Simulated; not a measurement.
# Y3Ge2F: what a guessed cell relaxes into, part 3 of 3

Where does this trial cell of Y3Ge2F go when cell and atoms are let free?

DFT PBE, scalar-relativistic, plane waves, PAW.

**4. Final relaxation**

The end of the coarse run is made exact in the group found at a tolerance of 0.06 Å and reduced to its primitive cell.

The input, input.yaml:

```yaml
crystal:
  lattice:
    - [7.4628213548, 0.0, 0.0]
    - [-3.7314106774, 6.4629928772, 0.0]
    - [0.0, 0.0, 3.805707622]
  atoms:
    - { symbol: "Y", position: [0.5, 0.0, 0.5] }
    - { symbol: "Y", position: [0.0, 0.5, 0.5] }
    - { symbol: "Y", position: [0.5, 0.5, 0.5] }
    - { symbol: Ge, position: [0.3333333333, 0.6666666667, 0.0] }
    - { symbol: Ge, position: [0.6666666667, 0.3333333333, 0.0] }
    - { symbol: F, position: [0.0, 0.0, 0.0] }
basis:
  ecutwfc: 420
kpoints:
  mp_grid: { grid: [6, 6, 10] }
hamiltonian:
  xc: pbe
scf:
  occupations: { method: gaussian, width: 0.01 }
output:
  forces: true
  stress: true
  eigenvalues: true
relax:
  adjacent_minimum: "off"
  f_tol: 0.01
  max_steps: 80
  cell: { stress_tol: 0.05 }
```

Command:

```bash
dft run input.yaml --threads 1 --pin off --max-ram 2048MiB --backend cpu --events-out ev --progress --plain --runs-dir out
```

The program printed:

```text
Warning: RAYON_NUM_THREADS=1 ignored (pool sized by the plan → 1); use --threads N
Engine: dft, x86_64-unknown-linux-gnu
Pseudopotentials: kind: paw
Pseudopotential: Y, paw, valence charge 11, recommended cutoff 420 eV (normal), Y.paw
Pseudopotential: Ge, paw, valence charge 14, recommended cutoff 420 eV (normal), Ge.paw
Pseudopotential: F, paw, valence charge 7, recommended cutoff 420 eV (normal), F.paw
Functional definition: PBE
  parameter kappa = 0.804
  parameter beta = 0.06672455060314922
  exchange = pbe_x(kappa = kappa, mu = beta*pi^2/3)
  correlation = pbe_c(beta = beta)
Crystal: 6 atoms, lattice volume = 183.558 Å³
Basis set: ecut = 420 eV, 3565 PW (Γ), exchange–correlation on 100×100×54 points (8 copies of the dense FFT grid, shifted against one another)
Bands: 41, of which v1, the nominal top of the filled ones, is band 34 counted from 1 (33 counted from 0)
Symmetry: 24 space group operations
Space group: P6/mmm (ITA 191), of the structure as read, at distance tolerance 5.7e-5 Å
k-points: 42 of 360
Non-local potential: Y, projectors of the file, l = 0: 3, l = 1: 2, l = 2: 2, l = 3: 1
Non-local potential: Ge, projectors of the file, l = 0: 2, l = 1: 2, l = 2: 3, l = 3: 1
Non-local potential: F, projectors of the file, l = 0: 2, l = 1: 2, l = 2: 1
PAW form: soft (Blöchl's): semilocal exchange-correlation on the pseudo side does not see the compensation charge
PAW one-centre angular grid: Y, 590 points (default); XC on 64 Gauss nodes
PAW one-centre angular grid: Ge, 590 points (default); XC on 64 Gauss nodes
PAW one-centre angular grid: F, 110 points (default); XC on 64 Gauss nodes
Initial density: superposition of atomic densities (neutral atoms: chi_scale 0, normalization atom), corrected by the library's trained network
Initial wavefunctions: pseudopotential atomic-orbital guess
Functional: x = pbe(κ = 0.804, μ = 0.2195149727645171), c = pbe(β = 0.06672455060314922)
SCF iter   1: F=—  HF=-20945.592535 eV  |F-HF|=—  |Δ(HF+E_count)|=         —  Δρ=3.06e-3  dr2=1.30e-2  ethr=1.77e-3  ⟨swp⟩=7.0  Hψ=6258  notcnv=0
preconditioner: auto → Resta (q_TF=auto, 2.312 Å⁻¹)  ε∞=10.5  [insulator: Δε(μ)=0.079 eV  Ē_g=4.171 eV  σ=0.010 eV  W_gap=1.00  n_scr=32 (ndim 8)  ℏωp=12.9 eV  f_vac=0.134  D(μ)=0.00/eV (n_scr^D=0)  ε∞_Penn≈10.5]
SCF iter   2: F=—  HF=-20945.597894 eV  |F-HF|=—  |Δ(HF+E_count)|=   5.36e-3  Δρ=1.86e-3  dr2=5.36e-3  ethr=1.92e-5  ⟨swp⟩=2.5  Hψ=3087  notcnv=0  defer=89
SCF iter   3: F=—  HF=-20945.603229 eV  |F-HF|=—  |Δ(HF+E_count)|=   5.33e-3  Δρ=1.48e-3  dr2=3.23e-3  ethr=7.88e-6  ⟨swp⟩=3.0  Hψ=2447  notcnv=0  defer=89
SCF iter   4: F=—  HF=-20945.602893 eV  |F-HF|=—  |Δ(HF+E_count)|=   3.36e-4  Δρ=2.66e-4  dr2=1.67e-4  ethr=4.75e-6  ⟨swp⟩=2.0  Hψ=2321  notcnv=0  defer=89
SCF iter   5: F=—  HF=-20945.603113 eV  |F-HF|=—  |Δ(HF+E_count)|=   2.20e-4  Δρ=9.09e-5  dr2=2.77e-5  ethr=2.45e-7  ⟨swp⟩=2.0  Hψ=2162  notcnv=0  defer=89
SCF iter   6: F=—  HF=-20945.603178 eV  |F-HF|=—  |Δ(HF+E_count)|=   6.57e-5  Δρ=4.66e-5  dr2=7.57e-6  ethr=4.07e-8  ⟨swp⟩=2.0  Hψ=2886  notcnv=0  defer=89
SCF iter   7: F=—  HF=-20945.603181 eV  |F-HF|=—  |Δ(HF+E_count)|=   2.87e-6  Δρ=1.90e-5  dr2=1.89e-6  ethr=1.11e-8  ⟨swp⟩=2.0  Hψ=2917  notcnv=0  defer=89
SCF iter   8: F=—  HF=-20945.603182 eV  |F-HF|=—  |Δ(HF+E_count)|=   4.27e-7  Δρ=7.73e-6  dr2=3.80e-7  ethr=2.79e-9  ⟨swp⟩=2.0  Hψ=2850  notcnv=0  defer=89
SCF iter   9: F=-20945.603182 eV  HF=-20945.603182 eV  |F-HF|=3.88e-9  |Δ(HF+E_count)|=   1.04e-8  Δρ=2.12e-6  dr2=2.08e-8  ethr=1.47e-10  ⟨swp⟩=10.2  Hψ=6240  notcnv=0
SCF 1 converged in 9 iterations: F = -20945.603182 eV  dr2 = 2.08e-8
relax step   1: F+E_penalty+E_count = -20945.60318173 eV  Δ(F+E_penalty+E_count) = +0.000e0 eV  max|allowed force component| = 1.677e-17 eV/Å  Δτ_max = 0.0000 Å  P = +0.255 GPa  Ω = 183.558 Å³  (9 SCF iters, dr2 threshold 1.00e-7 eV, accepted)
Crystal: 6 atoms, lattice volume = 185.085 Å³
Basis set: ecut = 420 eV, 3649 PW (Γ), exchange–correlation on 100×100×54 points (8 copies of the dense FFT grid, shifted against one another)
Initial density: handed on by an earlier stage of this run
Initial wavefunctions: those handed on with the density
iter 1 solved again at ethr=1.52e-5 eV; its pass at ethr=3.10e-3 eV (dr2=1.03e-2 eV) is discarded
SCF iter   1: F=—  HF=-20945.605181 eV  |F-HF|=—  |Δ(HF+E_count)|=         —  Δρ=1.86e-3  dr2=1.05e-2  ethr=1.52e-5  ⟨swp⟩=1.8  Hψ=6608  notcnv=0
preconditioner: auto → Resta (q_TF=auto, 2.309 Å⁻¹)  ε∞=10.5  [insulator: Δε(μ)=0.041 eV  Ē_g=4.164 eV  σ=0.010 eV  W_gap=0.99  n_scr=32 (ndim 8)  ℏωp=12.8 eV  f_vac=0.138  D(μ)=0.05/eV (n_scr^D=0)  ε∞_Penn≈10.5]
SCF iter   2: F=—  HF=-20945.603845 eV  |F-HF|=—  |Δ(HF+E_count)|=   1.34e-3  Δρ=1.53e-3  dr2=2.93e-3  ethr=1.52e-5  ⟨swp⟩=2.0  Hψ=2490  notcnv=0
SCF iter   3: F=—  HF=-20945.603355 eV  |F-HF|=—  |Δ(HF+E_count)|=   4.90e-4  Δρ=3.11e-4  dr2=1.13e-3  ethr=4.31e-6  ⟨swp⟩=2.0  Hψ=2448  notcnv=0
SCF iter   4: F=—  HF=-20945.602968 eV  |F-HF|=—  |Δ(HF+E_count)|=   3.86e-4  Δρ=1.18e-4  dr2=1.20e-4  ethr=1.66e-6  ⟨swp⟩=2.0  Hψ=2017  notcnv=0
SCF iter   5: F=—  HF=-20945.602989 eV  |F-HF|=—  |Δ(HF+E_count)|=   2.10e-5  Δρ=4.62e-5  dr2=7.95e-6  ethr=1.77e-7  ⟨swp⟩=2.0  Hψ=2280  notcnv=0
SCF iter   6: F=—  HF=-20945.602993 eV  |F-HF|=—  |Δ(HF+E_count)|=   3.65e-6  Δρ=2.31e-5  dr2=1.59e-6  ethr=1.17e-8  ⟨swp⟩=2.0  Hψ=3014  notcnv=0
SCF iter   7: F=—  HF=-20945.602995 eV  |F-HF|=—  |Δ(HF+E_count)|=   1.97e-6  Δρ=1.02e-5  dr2=2.51e-7  ethr=2.34e-9  ⟨swp⟩=2.0  Hψ=2982  notcnv=0
SCF iter   8: F=-20945.602995 eV  HF=-20945.602995 eV  |F-HF|=4.14e-8  |Δ(HF+E_count)|=   5.27e-7  Δρ=2.58e-6  dr2=2.23e-8  ethr=2.74e-10  ⟨swp⟩=6.7  Hψ=6392  notcnv=0
SCF 2 converged in 8 iterations: F = -20945.602995 eV  dr2 = 2.23e-8
relax step   2: F+E_penalty+E_count = -20945.60299542 eV  Δ(F+E_penalty+E_count) = +1.863e-4 eV  max|allowed force component| = 1.850e-17 eV/Å  Δτ_max = 0.0000 Å  P = -0.143 GPa  Ω = 185.085 Å³  energy of the carried Pulay correction = -7.150e-4 eV  (8 SCF iters, dr2 threshold 1.86e-7 eV, accepted)
Crystal: 6 atoms, lattice volume = 184.562 Å³
iter 1 solved again at ethr=1.84e-6 eV; its pass at ethr=3.10e-3 eV (dr2=1.25e-3 eV) is discarded
SCF iter   1: F=—  HF=-20945.603703 eV  |F-HF|=—  |Δ(HF+E_count)|=         —  Δρ=6.46e-4  dr2=1.26e-3  ethr=1.84e-6  ⟨swp⟩=1.3  Hψ=6402  notcnv=0
preconditioner: auto → Resta (q_TF=auto, 2.310 Å⁻¹)  ε∞=10.6  [insulator: Δε(μ)=0.070 eV  Ē_g=4.138 eV  σ=0.010 eV  W_gap=1.00  n_scr=32 (ndim 8)  ℏωp=12.8 eV  f_vac=0.133  D(μ)=0.00/eV (n_scr^D=0)  ε∞_Penn≈10.6]
SCF iter   2: F=—  HF=-20945.603559 eV  |F-HF|=—  |Δ(HF+E_count)|=   1.44e-4  Δρ=5.47e-4  dr2=3.72e-4  ethr=1.84e-6  ⟨swp⟩=2.0  Hψ=2421  notcnv=0
SCF iter   3: F=—  HF=-20945.603497 eV  |F-HF|=—  |Δ(HF+E_count)|=   6.25e-5  Δρ=1.08e-4  dr2=1.27e-4  ethr=5.47e-7  ⟨swp⟩=2.0  Hψ=2196  notcnv=0
SCF iter   4: F=—  HF=-20945.603453 eV  |F-HF|=—  |Δ(HF+E_count)|=   4.39e-5  Δρ=3.44e-5  dr2=1.42e-5  ethr=1.87e-7  ⟨swp⟩=2.0  Hψ=2017  notcnv=0
SCF iter   5: F=—  HF=-20945.603483 eV  |F-HF|=—  |Δ(HF+E_count)|=   3.02e-5  Δρ=1.71e-5  dr2=9.50e-7  ethr=2.09e-8  ⟨swp⟩=2.0  Hψ=2110  notcnv=0
SCF iter   6: F=—  HF=-20945.603484 eV  |F-HF|=—  |Δ(HF+E_count)|=   4.93e-7  Δρ=9.03e-6  dr2=2.22e-7  ethr=1.40e-9  ⟨swp⟩=2.0  Hψ=3023  notcnv=0
SCF iter   7: F=-20945.603484 eV  HF=-20945.603484 eV  |F-HF|=7.27e-8  |Δ(HF+E_count)|=   1.98e-7  Δρ=3.59e-6  dr2=3.77e-8  ethr=1.31e-10  ⟨swp⟩=5.6  Hψ=6193  notcnv=0
SCF 3 converged in 7 iterations: F = -20945.603484 eV  dr2 = 3.77e-8
relax step   3: F+E_penalty+E_count = -20945.60348387 eV  Δ(F+E_penalty+E_count) = -4.884e-4 eV  max|allowed force component| = 4.163e-17 eV/Å  Δτ_max = 0.0000 Å  P = +0.000 GPa  Ω = 184.562 Å³  energy of the carried Pulay correction = -4.697e-4 eV  (7 SCF iters, dr2 threshold 8.88e-8 eV, accepted)
Initial wavefunctions: pseudopotential atomic-orbital guess (no wavefunctions were taken with the density)
iter 1 solved again at ethr=5.52e-8 eV; its pass at ethr=3.10e-3 eV (dr2=3.76e-5 eV) is discarded
SCF iter   1: F=—  HF=-20945.599524 eV  |F-HF|=—  |Δ(HF+E_count)|=         —  Δρ=2.41e-4  dr2=9.75e-6  ethr=5.52e-8  ⟨swp⟩=4.0  Hψ=11884  notcnv=0
preconditioner: auto → Resta (q_TF=auto, 2.310 Å⁻¹)  ε∞=10.6  [insulator: Δε(μ)=0.065 eV  Ē_g=4.147 eV  σ=0.010 eV  W_gap=1.00  n_scr=32 (ndim 8)  ℏωp=12.8 eV  f_vac=0.134  D(μ)=0.00/eV (n_scr^D=0)  ε∞_Penn≈10.6]
SCF iter   2: F=—  HF=-20945.602917 eV  |F-HF|=—  |Δ(HF+E_count)|=   3.39e-3  Δρ=1.44e-4  dr2=1.15e-5  ethr=1.43e-8  ⟨swp⟩=2.9  Hψ=2534  notcnv=0
SCF iter   3: F=—  HF=-20945.603409 eV  |F-HF|=—  |Δ(HF+E_count)|=   4.92e-4  Δρ=8.70e-5  dr2=7.90e-7  ethr=1.43e-8  ⟨swp⟩=2.0  Hψ=2196  notcnv=0
SCF iter   4: F=—  HF=-20945.603959 eV  |F-HF|=—  |Δ(HF+E_count)|=   5.50e-4  Δρ=1.03e-5  dr2=7.89e-8  ethr=1.16e-9  ⟨swp⟩=2.0  Hψ=2282  notcnv=0
SCF iter   5: F=—  HF=-20945.603963 eV  |F-HF|=—  |Δ(HF+E_count)|=   3.59e-6  Δρ=1.34e-6  dr2=3.50e-9  ethr=1.16e-10  ⟨swp⟩=2.0  Hψ=2195  notcnv=0
SCF iter   6: F=—  HF=-20945.603963 eV  |F-HF|=—  |Δ(HF+E_count)|=   6.85e-8  Δρ=9.93e-7  dr2=2.16e-9  ethr=5.15e-12  ⟨swp⟩=2.0  Hψ=3013  notcnv=0
SCF iter   7: F=—  HF=-20945.603963 eV  |F-HF|=—  |Δ(HF+E_count)|=  5.38e-10  Δρ=7.43e-7  dr2=1.12e-9  ethr=3.18e-12  ⟨swp⟩=2.0  Hψ=2859  notcnv=0
SCF iter   8: F=-20945.603963 eV  HF=-20945.603963 eV  |F-HF|=2.18e-11  |Δ(HF+E_count)|=  3.64e-12  Δρ=1.54e-7  dr2=5.81e-11  ethr=1.00e-12  ⟨swp⟩=3.4  Hψ=6831  notcnv=0
SCF 4 converged in 8 iterations: F = -20945.603963 eV  dr2 = 5.81e-11
relax step   4: F+E_penalty+E_count = -20945.60396281 eV  Δ(F+E_penalty+E_count) = -4.789e-4 eV  max|allowed force component| = 4.028e-17 eV/Å  Δτ_max = 0.0000 Å  P = +0.005 GPa  Ω = 184.562 Å³  stress off target by 2.34e-2 GPa  SCF on the basis re-selected at this cell (its energy is not comparable with the rows above)  (8 SCF iters)
basis re-selected at this cell: Δ(F+E_penalty+E_count) = -4.789e-4 eV, ΔP = +0.005 GPa vs the last step (what re-selecting the basis moved, of the pressure what is left beyond the Pulay correction that the steps carried, after the strain that the cell walked since its last selection, with what the two solves' SCF thresholds leave and, on support functions, any second-order correction that the steps lacked; it is no measure of the basis error at this ecutwfc). This SCF's stress stands 2.34e-2 GPa from its target on what of the cell is left free (relax.cell.stress_tol is 5.00e-2 GPa) and its largest allowed force component is 4.03e-17 eV/Å (relax.f_tol is 1.00e-2 eV/Å): within both
SCF converged after 8 iterations
Free energy (F): -20945.603963 eV
Harris-Foulkes:  -20945.603963 eV  (|F-HF|=2.18e-11)
Internal energy: -20945.603963 eV  (E = F + TS)
E sigma→0 (E₀):  -20945.603963 eV
Fermi energy:    6.257133 eV
--- Per-component energies (eV) ---
  E_band       = -818.214803
  E_kinetic    = 1341.596446
  E_local      = -8964.582670  (includes V_loc(G=0)·N_el)
  E_nonlocal   = 1058.273629
  E_hartree    = 3712.182322
  E_xc         = -751.334860
  E_vxc        = -828.949809  (∫ρ·V_xc dr)
  E_paw        = -12714.257324  (= ΣΔE_a)
  E_vpaw       = -848.920148  (= ΣTr[D̂ρ^β])
  E_aug_tail   = 0.002692  (compensation charges beyond the density's cutoff)
  E_ewald      = -4627.484199
  E_smearing   = -0.000000  (= −TS)
  E_closure    = -0.000000  (closes the sum)
  Σ components = -20945.603963   (vs F -20945.603963, Δ=0.00e0)
--- Forces (eV/Å), atoms counted from 1 ---
  atom   1  Y     -0.00000000    -0.00000000     0.00000000
  atom   2  Y     -0.00000000     0.00000000     0.00000000
  atom   3  Y      0.00000000    -0.00000000     0.00000000
  atom   4  Ge     0.00000000     0.00000000    -0.00000000
  atom   5  Ge     0.00000000    -0.00000000     0.00000000
  atom   6  F     -0.00000000    -0.00000000     0.00000000
  max |Σ_I F_I| component: 2.31e-18 eV/Å
--- Stress (GPa, compression-positive) ---
       -0.003734       0.000000       0.000000
        0.000000      -0.003734      -0.000000
        0.000000      -0.000000       0.023444
  P = ⅓ Tr σ = 0.0053 GPa (0.053 kbar)
--- Band table (eV; the first three rows and the last of 42) ---
  k-point 0: bands = ["-36.9661", "-36.9462", "-36.9462", "-17.2360", "-17.2360", "-17.1956", "-17.1835", "-17.1835", "-17.1202", "-17.0793", "-17.0793", "-17.0784", "-17.0784", "-17.0667", "-17.0497", "-17.0497", "-16.9053", "-16.7789", "-16.6974", "-16.6974", "-16.6306", "-16.6306", "-13.6399", "-2.5489", "-1.0406", "3.2214", "3.2214", "4.4617", "4.4617", "4.9802", "5.0567", "5.6543", "6.1261", "6.1261", "6.2867", "6.4661", "6.4661", "7.9179", "8.4217", "8.4217", "8.8072"]
  k-point 1: bands = ["-36.9651", "-36.9452", "-36.9452", "-17.2368", "-17.2368", "-17.1860", "-17.1823", "-17.1823", "-17.1190", "-17.1154", "-17.1154", "-17.0656", "-17.0509", "-17.0509", "-17.0495", "-17.0495", "-16.9094", "-16.7983", "-16.6852", "-16.6852", "-16.6479", "-16.6479", "-13.6384", "-2.4361", "-1.0868", "3.3746", "3.3746", "4.4564", "4.4564", "4.9123", "5.0305", "5.4293", "5.9097", "5.9097", "6.2936", "6.5378", "6.5378", "7.8690", "8.6603", "8.6603", "8.8452"]
  k-point 2: bands = ["-36.9625", "-36.9428", "-36.9428", "-17.2447", "-17.2447", "-17.1785", "-17.1785", "-17.1592", "-17.1409", "-17.1409", "-17.1157", "-17.0630", "-17.0549", "-17.0549", "-17.0357", "-17.0357", "-16.9220", "-16.8483", "-16.6926", "-16.6926", "-16.6543", "-16.6543", "-13.6345", "-2.1129", "-1.2066", "3.8124", "3.8124", "4.4276", "4.4276", "4.5532", "4.7983", "4.9718", "5.4962", "5.4962", "6.5114", "6.7142", "6.7142", "8.1115", "8.5816", "8.5816", "8.9461"]
  k-point 41: bands = ["-36.9460", "-36.9460", "-36.9364", "-17.2232", "-17.2232", "-17.2213", "-17.2201", "-17.1581", "-17.1245", "-17.1245", "-17.1136", "-17.1136", "-17.0536", "-17.0533", "-17.0533", "-17.0486", "-16.8710", "-16.8710", "-16.8053", "-16.7523", "-16.7523", "-16.5817", "-13.6242", "-1.1929", "-1.1929", "3.2293", "3.2293", "4.5104", "4.5338", "4.5338", "4.8033", "5.0265", "5.2449", "5.2449", "6.9594", "7.3803", "7.3803", "8.0551", "8.0551", "8.1955", "8.2234"]
--- Relaxed structure (3 steps of the walk, 3 accepted, 1 SCFs on fresh bases) ---
  F+E_penalty+E_count = -20945.60396281 eV   max|allowed force component| = 4.028e-17 eV/Å   (the final SCF, on the basis selected at the relaxed cell)
  cell:  # Å, volume = 184.5619 Å³
    - [7.479201324409013, -6.7440619218676824e-34, 2.5290232207003812e-34]
    - [-3.7396006622045066, 6.477178346956424, 3.907288508394136e-19]
    - [1.2896895811415178e-34, 2.300791280499559e-19, 3.80978877590925]
  atoms:
    - { symbol: Y, position: [0.5, -3.009265538105056e-36, 0.5] }
    - { symbol: Y, position: [-8.880376443473589e-21, 0.5, 0.5] }
    - { symbol: Y, position: [0.5, 0.5, 0.5] }
    - { symbol: Ge, position: [0.3333333333333333, 0.6666666666666667, 3.611118645726067e-35] }
    - { symbol: Ge, position: [0.6666666666666667, 0.3333333333333333, -4.2129717533470784e-35] }
    - { symbol: F, position: [1.0913753086983681e-36, -3.104099081536427e-36, 1.757165136041174e-37] }
```

Wall time 2.9 min (1 thread of AMD EPYC, shared host); peak memory 0.63 GiB.

Step by step:

| step | E - E(step 1) (eV/cell) | largest force component (eV/Å) | pressure (GPa) | volume (Å³) |
| --- | --- | --- | --- | --- |
| 1 | 0.0000 | 0.0000 | 0.25 | 183.56 |
| 2 | 0.0002 | 0.0000 | -0.14 | 185.09 |
| 3 | -0.0003 | 0.0000 | 0.00 | 184.56 |
| 4 | -0.0008 | 0.0000 | 0.01 | 184.56 |

Step 1 is the start. Step 4 repeats the geometry before it on a plane-wave basis chosen anew for that cell, so its energy need not be comparable with the rows above.

|  | before | after | change |
| --- | --- | --- | --- |
| a (Å) | 7.463 | 7.479 | +0.2 % |
| b (Å) | 7.463 | 7.479 | +0.2 % |
| c (Å) | 3.806 | 3.810 | +0.1 % |
| volume (Å³/atom) | 30.59 | 30.76 | +0.5 % |
| shortest distance (Å) | 2.874 | 2.879 | +0.2 % |
| space group (0.01 Å) | P6/mmm | P6/mmm | same |

The run keeps the 24 symmetry operations of the start, so it could not have lowered the symmetry.

**5. Outcome**

The summary covers parts 1 to 3. Changes of volume or cell count from the first structure of part 1.

```
                                                              quantity                                                                       value
                                symmetry at the end (tolerance 0.02 Å)                                                space group P6/mmm (No. 191)
                                                     conventional cell  a = 7.479 Å, b = 7.479 Å, c = 3.810 Å, α = 90.00°, β = 90.00°, γ = 120.00°
                                                                volume                                                               30.76 Å³/atom
energy over the elements (uncorrected; H, N, O, F and Cl as molecules)                                                               -0.67 eV/atom
                                                       gap on the mesh                                                                     0.06 eV
```

In words: The space group P6/mmm (No. 191) is kept, and the volume per atom grows by 43.1 % from the first guess. A negative formation energy is needed for stability but isn't enough; other structures and compounds were not set against it here. No finished test with a distortion of lower symmetry is shown, so the end may be a saddle point.
